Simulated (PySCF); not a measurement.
**MP2/x2c-TZVPall (sfX2C) run of BNH2F2 (SMILES NB(F)F)**

What is the vertical ionisation energy of BNH2F2 at MP2/x2c-TZVPall (sfX2C)? The job is set up through a Python script.

The calculation is run with PySCF 2.14.0.

### 1 Starting point

BNH2F2: 6 atoms, total charge 0, spin state singlet. As SMILES, `NB(F)F`. The coordinates come from a PBE0-D4/def2-TZVP relaxation.

Bond lengths: N1–B2 1.392 Å, B2–F3 1.330 Å, B2–F4 1.330 Å, N1–H5 1.003 Å, N1–H6 1.003 Å. Angles: N1–B2–F3 121.2°, N1–B2–F4 121.2°, F3–B2–F4 117.6°, B2–N1–H5 122.4°, B2–N1–H6 122.4°, H5–N1–H6 115.2°.

### 2 The energy at MP2/x2c-TZVPall (sfX2C)

The input, job.py:

```python
from pyscf import gto, mp

mol = gto.Mole()
mol.atom = '''
N     -0.210700     0.687600    -0.156800
B      0.195300    -0.614700     0.121200
F     -0.667400    -1.526100     0.560300
F      1.459700    -0.991800    -0.042700
H      0.425000     1.389500    -0.488700
H     -1.159800     0.991400    -0.039400
'''
mol.verbose = 4
mol.basis = 'x2c-tzvpall'
mol.spin = 0
mol.charge = 0
mol.max_memory = 1860
mol.build()

myscf = mol.RHF()
myscf = myscf.sfx2c1e()
myscf.conv_tol = 1e-10
myscf.kernel()
if not myscf.converged:
    myscf = myscf.newton().run(myscf.mo_coeff, myscf.mo_occ)

pt = mp.MP2(myscf, frozen=4).run()
etot = pt.e_tot
print(f'total energy: {etot:.8f} hartree')
```

Command:

```
$ OMP_NUM_THREADS=1 python job.py
```

The log of the run:

```text
PySCF version 2.14.0

[INPUT] num. atoms = 6
[INPUT] num. electrons = 32
[INPUT] charge = 0
[INPUT] spin (= nelec alpha-beta = 2S) = 0
[INPUT] symmetry False subgroup None
[INPUT] Mole.unit = angstrom
[INPUT] Symbol           X                Y                Z      unit          X                Y                Z       unit  Magmom
[INPUT]  1 N     -0.210700000000   0.687600000000  -0.156800000000 AA   -0.398165294446   1.299375683251  -0.296309056332 Bohr   0.0
[INPUT]  2 B      0.195300000000  -0.614700000000   0.121200000000 AA    0.369063512128  -1.161614648770   0.229034806297 Bohr   0.0
[INPUT]  3 F     -0.667400000000  -1.526100000000   0.560300000000 AA   -1.261203215535  -2.883911038699   1.058813547594 Bohr   0.0
[INPUT]  4 F      1.459700000000  -0.991800000000  -0.042700000000 AA    2.758433224028  -1.874230370344  -0.080691305519 Bohr   0.0
[INPUT]  5 H      0.425000000000   1.389500000000  -0.488700000000 AA    0.803133602940   2.625774450083  -0.923509157075 Bohr   0.0
[INPUT]  6 H     -1.159800000000   0.991400000000  -0.039400000000 AA   -2.191704359271   1.873474479894  -0.074455209308 Bohr   0.0

nuclear repulsion = 112.807430882857
number of shells = 20
number of NR pGTOs = 200
number of NR cGTOs = 136
basis = x2c-tzvpall
ecp = {}

******** <class 'pyscf.x2c.sfx2c1e.sfX2C1eRHF'> ********
method = sfX2C1eRHF
initial guess = minao
damping factor = 0
level_shift factor = 0
DIIS = <class 'pyscf.scf.diis.CDIIS'>
diis_start_cycle = 1
diis_space = 8
diis_damp = 0
SCF conv_tol = 1e-10
SCF conv_tol_grad = None
SCF max_cycles = 50
direct_scf = True
direct_scf_tol = 1e-13

******** <class 'pyscf.x2c.sfx2c1e.SpinFreeX2CHelper'> ********
approx = 1e
xuncontract = 1
Set gradient conv threshold to 1e-05
Initial guess from minao.
init E= -280.100668240677
  HOMO = -0.329060726377843  LUMO = 0.0641973323103748  gap/eV = 10.70110
cycle= 1 E= -279.620449653627  delta_E= 0.48  |g|= 0.611  |ddm|= 1.75
  HOMO = -0.474250869986562  LUMO = 0.101796713953462  gap/eV = 15.67505
cycle= 2 E= -279.677508832934  delta_E= -0.0571  |g|= 0.333  |ddm|= 0.451
  HOMO = -0.458964966898719  LUMO = 0.107880535035619  gap/eV = 15.42465
cycle= 3 E= -279.692248205386  delta_E= -0.0147  |g|= 0.0475  |ddm|= 0.135
  HOMO = -0.455589571047682  LUMO = 0.110339390532921  gap/eV = 15.39971
cycle= 4 E= -279.692838406815  delta_E= -0.00059  |g|= 0.00942  |ddm|= 0.0449
  HOMO = -0.453968884359252  LUMO = 0.110465355038802  gap/eV = 15.35904
cycle= 5 E= -279.692867640551  delta_E= -2.92e-05  |g|= 0.00295  |ddm|= 0.0115
  HOMO = -0.454755417736983  LUMO = 0.110337943848435  gap/eV = 15.37697
cycle= 6 E= -279.692869906584  delta_E= -2.27e-06  |g|= 0.000803  |ddm|= 0.00263
  HOMO = -0.45447829760052  LUMO = 0.110366862548066  gap/eV = 15.37022
cycle= 7 E= -279.692870170332  delta_E= -2.64e-07  |g|= 0.000217  |ddm|= 0.000919
  HOMO = -0.454495391015687  LUMO = 0.110363211232688  gap/eV = 15.37059
cycle= 8 E= -279.692870191955  delta_E= -2.16e-08  |g|= 5.16e-05  |ddm|= 0.000276
  HOMO = -0.454483512772484  LUMO = 0.110363636143845  gap/eV = 15.37027
cycle= 9 E= -279.69287019347  delta_E= -1.51e-09  |g|= 1.2e-05  |ddm|= 7.15e-05
  HOMO = -0.454483316568435  LUMO = 0.110363329695733  gap/eV = 15.37026
cycle= 10 E= -279.692870193561  delta_E= -9.15e-11  |g|= 2.84e-06  |ddm|= 2.49e-05
  HOMO = -0.45448334309361  LUMO = 0.110363261096463  gap/eV = 15.37026
Extra cycle  E= -279.692870193566  delta_E= -4.49e-12  |g|= 1.21e-06  |ddm|= 4.44e-06
converged SCF energy = -279.692870193566

******** <class 'pyscf.mp.mp2.RMP2'> ********
nocc = 12, nmo = 132
frozen orbitals 4
E(RMP2) = -280.489700667773  E_corr = -0.796830474206995
E(SCS-RMP2) = -280.470606065653  E_corr = -0.777735872087449
E_corr(same-spin) = -0.20591618880109
E_corr(oppo-spin) = -0.590914285405905
total energy: -280.48970067 hartree
```

It took 6 s on 1 thread of Arm Neoverse V2, shared host; peak memory 0.57 GiB.

### 3 The doublet cation, same level

The input, run.py:

```python
from pyscf import gto, mp

mol = gto.M(
    atom=[
    ('N', (-0.210700, 0.687600, -0.156800)),
    ('B', (0.195300, -0.614700, 0.121200)),
    ('F', (-0.667400, -1.526100, 0.560300)),
    ('F', (1.459700, -0.991800, -0.042700)),
    ('H', (0.425000, 1.389500, -0.488700)),
    ('H', (-1.159800, 0.991400, -0.039400)),
],
    charge=1,
    basis='x2c-tzvpall',
    max_memory=1860,
    verbose=3,
    spin=1,
)

calc0 = mol.UHF()
calc0 = calc0.sfx2c1e()
calc0.conv_tol = 1e-10
calc0.kernel()
if not calc0.converged:
    calc0 = calc0.newton().run(calc0.mo_coeff, calc0.mo_occ)

pt = mp.MP2(calc0, frozen=4).run()
etot = pt.e_tot
print(f'total energy: {etot:.8f} hartree')
```

Command:

```
$ OMP_NUM_THREADS=1 python run.py
```

The log of the run:

```text
converged SCF energy = -279.319676222417  <S^2> = 0.75852374  2S+1 = 2.0085057
E(UMP2) = -280.065134328573  E_corr = -0.745458106156576
E(SCS-UMP2) = -280.048447578789  E_corr = -0.728771356371871
total energy: -280.06513433 hartree
```

Wall time 11 s (1 thread of Arm Neoverse V2, shared host); peak memory 0.59 GiB.

### 4 Summary of results

At MP2/x2c-TZVPall (sfX2C), 4 core orbitals frozen:

| quantity | value |
| --- | --- |
| singlet BNH2F2: total energy | -280.48970 Eh |
| singlet BNH2F2: dipole moment (Hartree–Fock density) | 2.78 D |
| singlet BNH2F2: HOMO energy (Hartree–Fock orbitals) | -12.37 eV |
| singlet BNH2F2: LUMO energy (Hartree–Fock orbitals) | 3.00 eV |
| singlet BNH2F2: HOMO–LUMO gap (Hartree–Fock orbitals) | 15.37 eV |
| singlet BNH2F2: correlation energy (4 core orbitals frozen) | -796.8 mEh |
| doublet cation: total energy | -280.06513 Eh |
| doublet cation: HOMO energy (Hartree–Fock orbitals) (highest over α and β) | -23.64 eV |
| doublet cation: LUMO energy (Hartree–Fock orbitals) (lowest over α and β) | -8.48 eV |
| doublet cation: correlation energy (4 core orbitals frozen) | -745.5 mEh |
| doublet cation: ⟨S²⟩ of the reference determinant | 0.759 |
| vertical ionisation energy (to the doublet cation) | 11.553 eV |

Removing an electron at fixed nuclei costs 11.55 eV (1115 kJ/mol). Mulliken charges (doublet cation) of the mean-field density run from -0.24 on F3 to +0.77 on B2.
